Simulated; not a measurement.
# Zn4SO3: properties of a relaxed candidate, part 2 of 3

The task, for Zn4SO3: see whether it has a gap, which orbitals make up the states near it and how charge is shared, tighten the relaxation and compute its phonons.

DFT PBE, scalar-relativistic, plane waves, PAW. The steps go on from the part before.

## Step 4: A stricter relaxation, on the response runs' mesh and smearing

The input, input.yaml:

```yaml
crystal:
  lattice:
    - [3.4588404601, 0.0, 0.0]
    - [0.0, 3.4588404601, 0.0]
    - [0.0, 0.0, 9.3506503514]
  atoms:
    - { symbol: Zn, position: [0.5, 0.0, 0.6608285016] }
    - { symbol: Zn, position: [0.0, 0.5, 0.8883402875] }
    - { symbol: Zn, position: [0.5, 0.0, 0.1116597125] }
    - { symbol: Zn, position: [0.0, 0.5, 0.3391714984] }
    - { symbol: S, position: [0.5, 0.5, 0.5] }
    - { symbol: O, position: [0.0, 0.0, 0.7761435776] }
    - { symbol: O, position: [0.5, 0.5, 0.0] }
    - { symbol: O, position: [0.0, 0.0, 0.2238564224] }
basis:
  ecutwfc: 420
kpoints:
  mp_grid: { grid: [12, 12, 4] }
hamiltonian:
  xc: pbe
scf:
  occupations: { method: fermi_dirac, width: 0.15 }
output:
  forces: true
  stress: true
  eigenvalues: true
relax:
  adjacent_minimum: "off"
  f_tol: 0.001
  max_steps: 60
  cell: { stress_tol: 0.01 }
```

Started as:

```sh
> dft run input.yaml --threads 1 --pin off --max-ram 2560MiB --backend cpu --events-out ev --progress --plain --runs-dir out
```

Standard output:

```text
Warning: RAYON_NUM_THREADS=1 ignored (pool sized by the plan → 1); use --threads N
band count auto-derived: 45 (N_el = 72.0; filled up to band 36; 44 by the electrons, moments and atoms)
Engine: dft, x86_64-unknown-linux-gnu
Pseudopotentials: kind: paw
Pseudopotential: Zn, paw, valence charge 12, recommended cutoff 420 eV (normal), Zn.paw
Pseudopotential: S, paw, valence charge 6, recommended cutoff 420 eV (normal), S.paw
Pseudopotential: O, paw, valence charge 6, recommended cutoff 420 eV (normal), O.paw
Functional definition: PBE
  parameter kappa = 0.804
  parameter beta = 0.06672455060314922
  exchange = pbe_x(kappa = kappa, mu = beta*pi^2/3)
  correlation = pbe_c(beta = beta)
Crystal: 8 atoms, lattice volume = 111.867 Å³
Basis set: ecut = 420 eV, 2171 PW (Γ), exchange–correlation on 48×48×128 points (8 copies of the dense FFT grid, shifted against one another)
Bands: 45, of which v1, the nominal top of the filled ones, is band 36 counted from 1 (35 counted from 0)
Symmetry: 8 space group operations
Space group: P-4m2 (ITA 115), of the structure as read, at distance tolerance 4.8e-5 Å
k-points: 84 of 576 (time reversal used)
Non-local potential: Zn, projectors of the file, l = 0: 2, l = 1: 2, l = 2: 3, l = 3: 1
Non-local potential: S, projectors of the file, l = 0: 2, l = 1: 2, l = 2: 2
Non-local potential: O, projectors of the file, l = 0: 2, l = 1: 2, l = 2: 1
PAW form: soft (Blöchl's): semilocal exchange-correlation on the pseudo side does not see the compensation charge
PAW one-centre angular grid: Zn, 590 points (default); XC on 64 Gauss nodes
PAW one-centre angular grid: S, 110 points (default); XC on 64 Gauss nodes
PAW one-centre angular grid: O, 110 points (default); XC on 64 Gauss nodes
Initial density: superposition of atomic densities (neutral atoms: chi_scale 0, normalization atom), corrected by the library's trained network
Initial wavefunctions: pseudopotential atomic-orbital guess
Functional: x = pbe(κ = 0.804, μ = 0.2195149727645171), c = pbe(β = 0.06672455060314922)
SCF iter   1: F=—  HF=-15882.701766 eV  |F-HF|=—  |Δ(HF+E_count)|=         —  Δρ=1.56e-3  dr2=2.73e-3  ethr=1.77e-3  ⟨swp⟩=7.5  Hψ=15595  notcnv=0  defer=13
preconditioner: auto → Resta (q_TF=auto, 2.535 Å⁻¹)  ε∞=7.1  [insulator: Δε(μ)=0.438 eV  Ē_g=12.047 eV  σ=0.150 eV  W_gap=0.59  n_scr=26 (ndim 8)  ℏωp=29.8 eV  f_vac=0.020  D(μ)=0.11/eV (n_scr^D=0)  ε∞_Penn≈7.1]
SCF iter   2: F=—  HF=-15882.703800 eV  |F-HF|=—  |Δ(HF+E_count)|=   2.03e-3  Δρ=8.56e-4  dr2=8.45e-4  ethr=3.80e-6  ⟨swp⟩=2.0  Hψ=7247  notcnv=0  defer=13
SCF iter   3: F=—  HF=-15882.703911 eV  |F-HF|=—  |Δ(HF+E_count)|=   1.11e-4  Δρ=3.82e-4  dr2=2.21e-4  ethr=1.17e-6  ⟨swp⟩=2.0  Hψ=6351  notcnv=0  defer=13
SCF iter   4: F=—  HF=-15882.703871 eV  |F-HF|=—  |Δ(HF+E_count)|=   3.96e-5  Δρ=1.77e-4  dr2=4.41e-5  ethr=3.06e-7  ⟨swp⟩=2.0  Hψ=6330  notcnv=0  defer=13
SCF iter   5: F=—  HF=-15882.703842 eV  |F-HF|=—  |Δ(HF+E_count)|=   2.96e-5  Δρ=9.05e-5  dr2=1.03e-5  ethr=6.12e-8  ⟨swp⟩=2.0  Hψ=6312  notcnv=0  defer=13
SCF iter   6: F=—  HF=-15882.703848 eV  |F-HF|=—  |Δ(HF+E_count)|=   5.82e-6  Δρ=4.38e-5  dr2=1.66e-6  ethr=1.43e-8  ⟨swp⟩=2.0  Hψ=6381  notcnv=0  defer=13
SCF iter   7: F=—  HF=-15882.703848 eV  |F-HF|=—  |Δ(HF+E_count)|=   1.71e-7  Δρ=1.50e-5  dr2=2.81e-7  ethr=2.31e-9  ⟨swp⟩=2.1  Hψ=6552  notcnv=0  defer=13
SCF iter   8: F=-15882.703848 eV  HF=-15882.703848 eV  |F-HF|=1.03e-8  |Δ(HF+E_count)|=   8.95e-8  Δρ=5.63e-6  dr2=4.09e-8  ethr=1.39e-10  ⟨swp⟩=8.5  Hψ=16201  notcnv=0
SCF 1 converged in 8 iterations: F = -15882.703848 eV  dr2 = 4.09e-8
relax step   1: F+E_penalty+E_count = -15882.70384761 eV  Δ(F+E_penalty+E_count) = +0.000e0 eV  max|allowed force component| = 2.552e-2 eV/Å  Δτ_max = 0.0000 Å  P = +0.018 GPa  Ω = 111.867 Å³  (8 SCF iters, dr2 threshold 1.00e-7 eV, accepted)
Crystal: 8 atoms, lattice volume = 111.880 Å³
Initial density: handed on by an earlier stage of this run
Initial wavefunctions: those handed on with the density
iter 1 solved again at ethr=8.08e-9 eV; its pass at ethr=3.10e-3 eV (dr2=5.82e-6 eV) is discarded
SCF iter   1: F=—  HF=-15882.703890 eV  |F-HF|=—  |Δ(HF+E_count)|=         —  Δρ=1.07e-4  dr2=6.03e-6  ethr=8.08e-9  ⟨swp⟩=2.2  Hψ=15685  notcnv=0
preconditioner: auto → Resta (q_TF=auto, 2.535 Å⁻¹)  ε∞=7.1  [insulator: Δε(μ)=0.440 eV  Ē_g=12.050 eV  σ=0.150 eV  W_gap=0.58  n_scr=26 (ndim 8)  ℏωp=29.8 eV  f_vac=0.019  D(μ)=0.12/eV (n_scr^D=0)  ε∞_Penn≈7.1]
SCF iter   2: F=—  HF=-15882.703866 eV  |F-HF|=—  |Δ(HF+E_count)|=   2.38e-5  Δρ=5.25e-5  dr2=1.61e-6  ethr=8.08e-9  ⟨swp⟩=2.6  Hψ=6207  notcnv=0
SCF iter   3: F=—  HF=-15882.703866 eV  |F-HF|=—  |Δ(HF+E_count)|=   3.67e-7  Δρ=1.36e-5  dr2=2.21e-7  ethr=2.24e-9  ⟨swp⟩=2.0  Hψ=6424  notcnv=0
SCF iter   4: F=—  HF=-15882.703866 eV  |F-HF|=—  |Δ(HF+E_count)|=   3.58e-8  Δρ=6.55e-6  dr2=7.82e-8  ethr=3.07e-10  ⟨swp⟩=2.0  Hψ=6468  notcnv=0
SCF iter   5: F=-15882.703866 eV  HF=-15882.703866 eV  |F-HF|=7.53e-9  |Δ(HF+E_count)|=   2.50e-9  Δρ=3.37e-6  dr2=2.09e-8  ethr=5.65e-11  ⟨swp⟩=4.0  Hψ=12911  notcnv=0
SCF 2 converged in 5 iterations: F = -15882.703866 eV  dr2 = 2.09e-8
relax step   2: F+E_penalty+E_count = -15882.70386585 eV  Δ(F+E_penalty+E_count) = -1.824e-5 eV  max|allowed force component| = 1.346e-2 eV/Å  Δτ_max = 0.0009 Å  P = +0.007 GPa  Ω = 111.880 Å³  energy of the carried Pulay correction = -3.983e-5 eV  (5 SCF iters, dr2 threshold 4.07e-8 eV, accepted)
Crystal: 8 atoms, lattice volume = 111.891 Å³
iter 1 solved again at ethr=7.78e-9 eV; its pass at ethr=3.10e-3 eV (dr2=5.60e-6 eV) is discarded
SCF iter   1: F=—  HF=-15882.703883 eV  |F-HF|=—  |Δ(HF+E_count)|=         —  Δρ=1.03e-4  dr2=5.81e-6  ethr=7.78e-9  ⟨swp⟩=2.6  Hψ=15839  notcnv=0
preconditioner: auto → Resta (q_TF=auto, 2.535 Å⁻¹)  ε∞=7.1  [insulator: Δε(μ)=0.441 eV  Ē_g=12.051 eV  σ=0.150 eV  W_gap=0.57  n_scr=26 (ndim 8)  ℏωp=29.8 eV  f_vac=0.019  D(μ)=0.12/eV (n_scr^D=0)  ε∞_Penn≈7.1]
SCF iter   2: F=—  HF=-15882.703860 eV  |F-HF|=—  |Δ(HF+E_count)|=   2.28e-5  Δρ=5.22e-5  dr2=1.73e-6  ethr=7.78e-9  ⟨swp⟩=2.9  Hψ=6476  notcnv=0
SCF iter   3: F=—  HF=-15882.703860 eV  |F-HF|=—  |Δ(HF+E_count)|=   2.26e-7  Δρ=1.33e-5  dr2=2.22e-7  ethr=2.40e-9  ⟨swp⟩=2.0  Hψ=6384  notcnv=0
SCF iter   4: F=—  HF=-15882.703859 eV  |F-HF|=—  |Δ(HF+E_count)|=   1.15e-8  Δρ=8.12e-6  dr2=7.98e-8  ethr=3.09e-10  ⟨swp⟩=2.0  Hψ=6469  notcnv=0
SCF iter   5: F=—  HF=-15882.703859 eV  |F-HF|=—  |Δ(HF+E_count)|=   8.24e-9  Δρ=3.48e-6  dr2=1.73e-8  ethr=1.11e-10  ⟨swp⟩=2.5  Hψ=6841  notcnv=0
SCF iter   6: F=-15882.703859 eV  HF=-15882.703859 eV  |F-HF|=3.51e-9  |Δ(HF+E_count)|=   1.52e-9  Δρ=2.05e-6  dr2=4.50e-9  ethr=1.57e-11  ⟨swp⟩=4.0  Hψ=12612  notcnv=0
SCF 3 converged in 6 iterations: F = -15882.703859 eV  dr2 = 4.50e-9
relax step   3: F+E_penalty+E_count = -15882.70385949 eV  Δ(F+E_penalty+E_count) = +6.365e-6 eV  max|allowed force component| = 6.996e-4 eV/Å  Δτ_max = 0.0007 Å  P = +0.001 GPa  Ω = 111.891 Å³  energy of the carried Pulay correction = -7.249e-5 eV  (6 SCF iters, dr2 threshold 1.13e-8 eV, accepted)
Initial wavefunctions: pseudopotential atomic-orbital guess (no wavefunctions were taken with the density)
iter 1 solved again at ethr=1.73e-7 eV; its pass at ethr=3.10e-3 eV (dr2=1.24e-4 eV) is discarded
SCF iter   1: F=—  HF=-15882.703528 eV  |F-HF|=—  |Δ(HF+E_count)|=         —  Δρ=1.39e-4  dr2=4.58e-7  ethr=1.73e-7  ⟨swp⟩=3.0  Hψ=25405  notcnv=0
SCF iter   2: F=—  HF=-15882.703774 eV  |F-HF|=—  |Δ(HF+E_count)|=   2.46e-4  Δρ=7.02e-5  dr2=1.18e-7  ethr=6.37e-10  ⟨swp⟩=2.1  Hψ=6647  notcnv=0
SCF iter   3: F=—  HF=-15882.703866 eV  |F-HF|=—  |Δ(HF+E_count)|=   9.16e-5  Δρ=5.40e-6  dr2=1.87e-8  ethr=1.64e-10  ⟨swp⟩=2.0  Hψ=6454  notcnv=0
SCF iter   4: F=—  HF=-15882.703866 eV  |F-HF|=—  |Δ(HF+E_count)|=   1.40e-7  Δρ=5.59e-7  dr2=2.40e-10  ethr=2.60e-11  ⟨swp⟩=2.2  Hψ=6520  notcnv=0
SCF iter   5: F=—  HF=-15882.703866 eV  |F-HF|=—  |Δ(HF+E_count)|=  9.53e-10  Δρ=2.76e-7  dr2=1.07e-10  ethr=1.00e-12  ⟨swp⟩=2.8  Hψ=6843  notcnv=0
SCF iter   6: F=—  HF=-15882.703866 eV  |F-HF|=—  |Δ(HF+E_count)|=  6.00e-11  Δρ=1.46e-7  dr2=3.71e-11  ethr=1.00e-12  ⟨swp⟩=1.0  Hψ=3780  notcnv=0
SCF iter   7: F=—  HF=-15882.703866 eV  |F-HF|=—  |Δ(HF+E_count)|=  4.55e-11  Δρ=8.17e-8  dr2=6.47e-12  ethr=1.00e-12  ⟨swp⟩=1.0  Hψ=3780  notcnv=0
SCF iter   8: F=-15882.703866 eV  HF=-15882.703866 eV  |F-HF|=3.64e-12  |Δ(HF+E_count)|=  3.64e-12  Δρ=5.18e-8  dr2=1.99e-12  ethr=1.00e-12  ⟨swp⟩=5.1  Hψ=15895  notcnv=0
SCF 4 converged in 8 iterations: F = -15882.703866 eV  dr2 = 1.99e-12
relax step   4: F+E_penalty+E_count = -15882.70386610 eV  Δ(F+E_penalty+E_count) = -6.611e-6 eV  max|allowed force component| = 7.186e-4 eV/Å  Δτ_max = 0.0000 Å  P = +0.002 GPa  Ω = 111.891 Å³  stress off target by 1.72e-2 GPa  SCF on the basis re-selected at this cell (its energy is not comparable with the rows above)  (8 SCF iters)
basis re-selected at this cell: Δ(F+E_penalty+E_count) = -6.611e-6 eV, ΔP = +0.001 GPa vs the last step (what re-selecting the basis moved, of the pressure what is left beyond the Pulay correction that the steps carried, after the strain that the cell walked since its last selection, with what the two solves' SCF thresholds leave and, on support functions, any second-order correction that the steps lacked; it is no measure of the basis error at this ecutwfc). This SCF's stress stands 1.72e-2 GPa from its target on what of the cell is left free (relax.cell.stress_tol is 1.00e-2 GPa) and its largest allowed force component is 7.19e-4 eV/Å (relax.f_tol is 1.00e-3 eV/Å): not within both, so this SCF does not close the relaxation
Crystal: 8 atoms, lattice volume = 111.898 Å³
iter 1 solved again at ethr=6.43e-10 eV; its pass at ethr=3.10e-3 eV (dr2=4.63e-7 eV) is discarded
SCF iter   1: F=—  HF=-15882.703867 eV  |F-HF|=—  |Δ(HF+E_count)|=         —  Δρ=3.05e-5  dr2=5.19e-7  ethr=6.43e-10  ⟨swp⟩=3.0  Hψ=16951  notcnv=0
preconditioner: auto → Resta (q_TF=auto, 2.535 Å⁻¹)  ε∞=7.1  [insulator: Δε(μ)=0.442 eV  Ē_g=12.051 eV  σ=0.150 eV  W_gap=0.57  n_scr=26 (ndim 8)  ℏωp=29.8 eV  f_vac=0.019  D(μ)=0.12/eV (n_scr^D=0)  ε∞_Penn≈7.1]
SCF iter   2: F=—  HF=-15882.703846 eV  |F-HF|=—  |Δ(HF+E_count)|=   2.13e-5  Δρ=1.76e-5  dr2=2.09e-7  ethr=6.43e-10  ⟨swp⟩=2.3  Hψ=6796  notcnv=0
SCF iter   3: F=—  HF=-15882.703846 eV  |F-HF|=—  |Δ(HF+E_count)|=   5.27e-8  Δρ=6.62e-6  dr2=3.86e-8  ethr=2.90e-10  ⟨swp⟩=2.0  Hψ=6548  notcnv=0
SCF iter   4: F=—  HF=-15882.703846 eV  |F-HF|=—  |Δ(HF+E_count)|=   7.54e-9  Δρ=2.31e-6  dr2=4.59e-9  ethr=5.36e-11  ⟨swp⟩=2.0  Hψ=6554  notcnv=0
SCF iter   5: F=—  HF=-15882.703846 eV  |F-HF|=—  |Δ(HF+E_count)|=   1.34e-9  Δρ=8.86e-7  dr2=7.98e-10  ethr=6.37e-12  ⟨swp⟩=2.0  Hψ=6270  notcnv=0
SCF iter   6: F=-15882.703846 eV  HF=-15882.703846 eV  |F-HF|=2.36e-11  |Δ(HF+E_count)|=  2.20e-10  Δρ=3.82e-7  dr2=1.26e-10  ethr=1.03e-12  ⟨swp⟩=4.0  Hψ=12965  notcnv=0
SCF 5 converged in 6 iterations: F = -15882.703846 eV  dr2 = 1.26e-10
relax step   5: F+E_penalty+E_count = -15882.70384605 eV  Δ(F+E_penalty+E_count) = +2.004e-5 eV  max|allowed force component| = 7.448e-4 eV/Å  Δτ_max = 0.0001 Å  P = -0.001 GPa  Ω = 111.898 Å³  energy of the carried Pulay correction = -2.323e-5 eV  (6 SCF iters, dr2 threshold 7.39e-10 eV, accepted)
iter 1 solved again at ethr=1.71e-7 eV; its pass at ethr=3.10e-3 eV (dr2=1.23e-4 eV) is discarded
SCF iter   1: F=—  HF=-15882.703869 eV  |F-HF|=—  |Δ(HF+E_count)|=         —  Δρ=3.10e-6  dr2=2.39e-9  ethr=1.71e-7  ⟨swp⟩=3.0  Hψ=25433  notcnv=0
eigensolver tolerance schedule: the retry pair's looser diagonalisation over-reported the residual by 51538.33 of it (diagonalisation noise at an unbounded share of the residual, at the tolerance the schedule requests for it); recorded, not acted on — ethr = c·dr2/N_el stays at c = 1.0e-1
SCF iter   2: F=—  HF=-15882.703851 eV  |F-HF|=—  |Δ(HF+E_count)|=   1.76e-5  Δρ=1.39e-6  dr2=7.16e-10  ethr=3.32e-12  ⟨swp⟩=3.3  Hψ=9830  notcnv=0
SCF iter   3: F=—  HF=-15882.703851 eV  |F-HF|=—  |Δ(HF+E_count)|=  6.51e-10  Δρ=8.44e-7  dr2=1.72e-10  ethr=1.00e-12  ⟨swp⟩=2.0  Hψ=5871  notcnv=0
SCF iter   4: F=—  HF=-15882.703851 eV  |F-HF|=—  |Δ(HF+E_count)|=  5.89e-10  Δρ=3.01e-7  dr2=4.43e-11  ethr=1.00e-12  ⟨swp⟩=1.2  Hψ=4218  notcnv=0
SCF iter   5: F=—  HF=-15882.703851 eV  |F-HF|=—  |Δ(HF+E_count)|=  5.46e-11  Δρ=5.29e-8  dr2=3.24e-12  ethr=1.00e-12  ⟨swp⟩=1.0  Hψ=3780  notcnv=0
SCF iter   6: F=-15882.703851 eV  HF=-15882.703851 eV  |F-HF|=5.46e-12  |Δ(HF+E_count)|=  7.28e-12  Δρ=3.24e-8  dr2=1.31e-12  ethr=1.00e-12  ⟨swp⟩=5.5  Hψ=15662  notcnv=0
SCF 6 converged in 6 iterations: F = -15882.703851 eV  dr2 = 1.31e-12
relax step   6: F+E_penalty+E_count = -15882.70385127 eV  Δ(F+E_penalty+E_count) = -5.213e-6 eV  max|allowed force component| = 7.420e-4 eV/Å  Δτ_max = 0.0000 Å  P = -0.001 GPa  Ω = 111.898 Å³  stress off target by 2.71e-3 GPa  SCF on the basis re-selected at this cell (its energy is not comparable with the rows above)  (6 SCF iters)
basis re-selected at this cell: Δ(F+E_penalty+E_count) = -5.213e-6 eV, ΔP = +0.000 GPa vs the last step (what re-selecting the basis moved, of the pressure what is left beyond the Pulay correction that the steps carried, after the strain that the cell walked since its last selection, with what the two solves' SCF thresholds leave and, on support functions, any second-order correction that the steps lacked; it is no measure of the basis error at this ecutwfc). This SCF's stress stands 2.71e-3 GPa from its target on what of the cell is left free (relax.cell.stress_tol is 1.00e-2 GPa) and its largest allowed force component is 7.42e-4 eV/Å (relax.f_tol is 1.00e-3 eV/Å): within both
SCF converged after 6 iterations
Free energy (F): -15882.703851 eV
Harris-Foulkes:  -15882.703851 eV  (|F-HF|=5.46e-12)
Internal energy: -15882.691096 eV  (E = F + TS)
E sigma→0 (E₀):  -15882.697474 eV
Entropy (-TS):   -0.012755 eV (-1.594 meV/atom)
Fermi energy:    7.532728 eV
--- Per-component energies (eV) ---
  E_band       = 79.721388
  E_kinetic    = 1152.582952
  E_local      = -8519.255833  (includes V_loc(G=0)·N_el)
  E_nonlocal   = 2644.326012
  E_hartree    = 3547.774655
  E_xc         = -863.384363
  E_vxc        = -573.009063  (∫ρ·V_xc dr)
  E_paw        = -8398.358915  (= ΣΔE_a)
  E_vpaw       = -1720.477728  (= ΣTr[D̂ρ^β])
  E_aug_tail   = 0.005749  (compensation charges beyond the density's cutoff)
  E_ewald      = -5446.381353
  E_smearing   = -0.012755  (= −TS)
  E_closure    = 0.000000  (closes the sum)
  Σ components = -15882.703851   (vs F -15882.703851, Δ=0.00e0)
--- Forces (eV/Å), atoms counted from 1 ---
  atom   1  Zn    -0.00000000     0.00000000    -0.00074204
  atom   2  Zn    -0.00000000     0.00000000    -0.00025803
  atom   3  Zn    -0.00000000     0.00000000     0.00025803
  atom   4  Zn    -0.00000000     0.00000000     0.00074204
  atom   5  S      0.00000000    -0.00000000     0.00000000
  atom   6  O     -0.00000000     0.00000000    -0.00028464
  atom   7  O     -0.00000000     0.00000000    -0.00000000
  atom   8  O     -0.00000000     0.00000000     0.00028464
  max |Σ_I F_I| component: 4.75e-16 eV/Å
--- Stress (GPa, compression-positive) ---
       -0.002708      -0.000000       0.000000
       -0.000000      -0.002708      -0.000000
        0.000000      -0.000000       0.001757
  P = ⅓ Tr σ = -0.0012 GPa (-0.012 kbar)
--- Band table (eV; the first three rows and the last of 84) ---
  k-point 0: bands = ["-11.2005", "-10.8601", "-10.5525", "-5.8858", "0.3998", "0.4900", "0.5341", "0.6711", "0.6711", "0.8032", "0.8198", "0.8198", "0.9869", "0.9869", "1.1873", "1.3633", "1.3633", "1.4388", "1.4599", "1.5858", "1.8043", "1.8687", "1.9093", "1.9813", "2.8525", "4.0803", "4.0803", "4.2612", "4.6282", "4.9957", "4.9957", "5.6337", "5.6337", "6.4181", "6.9373", "6.9373", "7.1943", "10.2884", "10.7419", "12.0079", "13.0080", "14.4583", "14.9783", "15.6608", "15.6608"]
  k-point 1: bands = ["-11.1981", "-10.8657", "-10.5493", "-5.8855", "0.4019", "0.4863", "0.5496", "0.6809", "0.6809", "0.7861", "0.7861", "0.7913", "1.0293", "1.0293", "1.1866", "1.3411", "1.3411", "1.4394", "1.4593", "1.5881", "1.7755", "1.8688", "1.8868", "1.9812", "2.9551", "4.0897", "4.1286", "4.1286", "4.8660", "4.8821", "4.8821", "5.7174", "5.7174", "5.9764", "6.9223", "6.9223", "7.7614", "9.6429", "11.1313", "12.0499", "13.0098", "14.1589", "15.4617", "15.6537", "15.6537"]
  k-point 2: bands = ["-11.1956", "-10.8712", "-10.5462", "-5.8852", "0.4045", "0.4831", "0.5656", "0.6971", "0.6971", "0.7525", "0.7525", "0.7777", "1.0698", "1.0698", "1.1860", "1.3147", "1.3147", "1.4401", "1.4585", "1.5910", "1.7407", "1.8690", "1.8755", "1.9811", "3.0637", "3.9585", "4.1883", "4.1883", "4.7719", "4.7719", "5.1673", "5.5599", "5.7875", "5.7875", "6.9065", "6.9065", "8.5114", "8.8701", "11.3281", "12.0865", "13.0120", "13.9911", "15.6466", "15.6466", "15.9635"]
  k-point 83: bands = ["-10.5603", "-10.5451", "-10.5388", "-4.7657", "0.4505", "0.4505", "0.5769", "0.5769", "0.8590", "1.2436", "1.2436", "1.2901", "1.2901", "1.4068", "1.4887", "1.5617", "1.6430", "1.6430", "1.7678", "1.8409", "1.8698", "1.8698", "1.9762", "2.0350", "2.5153", "2.5153", "2.8348", "2.8348", "3.7143", "3.8227", "4.0035", "4.3247", "4.3247", "4.5135", "4.5135", "4.5220", "11.3833", "11.5544", "12.4432", "12.4432", "12.4861", "12.5464", "14.5069", "14.5069", "16.1139"]
--- Relaxed structure (4 steps of the walk, 4 accepted, 2 SCFs on fresh bases) ---
  F+E_penalty+E_count = -15882.70385127 eV   max|allowed force component| = 7.420e-4 eV/Å   (the final SCF, on the basis selected at the relaxed cell)
  cell:  # Å, volume = 111.8982 Å³
    - [3.456768114795135, 0.0, 1.0973717981258684e-33]
    - [-4.320361409944364e-36, 3.456768114795135, 0.0]
    - [2.9666415979953693e-33, 0.0, 9.364454283361551]
  atoms:
    - { symbol: Zn, position: [0.5, 0.0, 0.6609854610516208] }
    - { symbol: Zn, position: [4.173928108451007e-34, 0.5, 0.8883851725620872] }
    - { symbol: Zn, position: [0.5, 0.0, 0.11161482743791279] }
    - { symbol: Zn, position: [-4.874295409608499e-34, 0.5, 0.33901453894837913] }
    - { symbol: S, position: [0.5, 0.5, 0.5] }
    - { symbol: O, position: [3.338707476014745e-34, 0.0, 0.7760745546197064] }
    - { symbol: O, position: [0.5, 0.5, -2.898734664811778e-21] }
    - { symbol: O, position: [1.1462533158695567e-34, 0.0, 0.2239254453802936] }
```

It took 1.9 min on 1 thread of Intel Xeon 6975P-C (Granite Rapids), shared host; peak memory 0.6 GiB.

Relaxation path:

```
step  energy from step 1 (eV/cell)  largest force component (eV/Å)  pressure (GPa)  volume (Å³)
   1                        0.0000                          0.0255            0.02       111.87
   2                        0.0000                          0.0135            0.01       111.88
   3                        0.0000                          0.0007            0.00       111.89
   4                        0.0000                          0.0007            0.00       111.89
   5                        0.0000                          0.0007            0.00       111.90
   6                        0.0000                          0.0007            0.00       111.90
```

Step 1 is the start. Steps 4, 6 each repeat the geometry before them on a plane-wave basis chosen anew, so the energy can jump there without any move.

|  | before | after | change |
| --- | --- | --- | --- |
| a (Å) | 3.459 | 3.457 | -0.1 % |
| b (Å) | 3.459 | 3.457 | -0.1 % |
| c (Å) | 9.351 | 9.364 | +0.1 % |
| volume (Å³/atom) | 13.98 | 13.99 | 0.0 % |
| shortest distance (Å) | 2.020 | 2.020 | 0.0 % |
| space group (0.01 Å) | P-4m2 | P-4m2 | same |

The run keeps the 8 symmetry operations of the start, so it could not have lowered the symmetry.

(Part 2 of 3 ends here.)
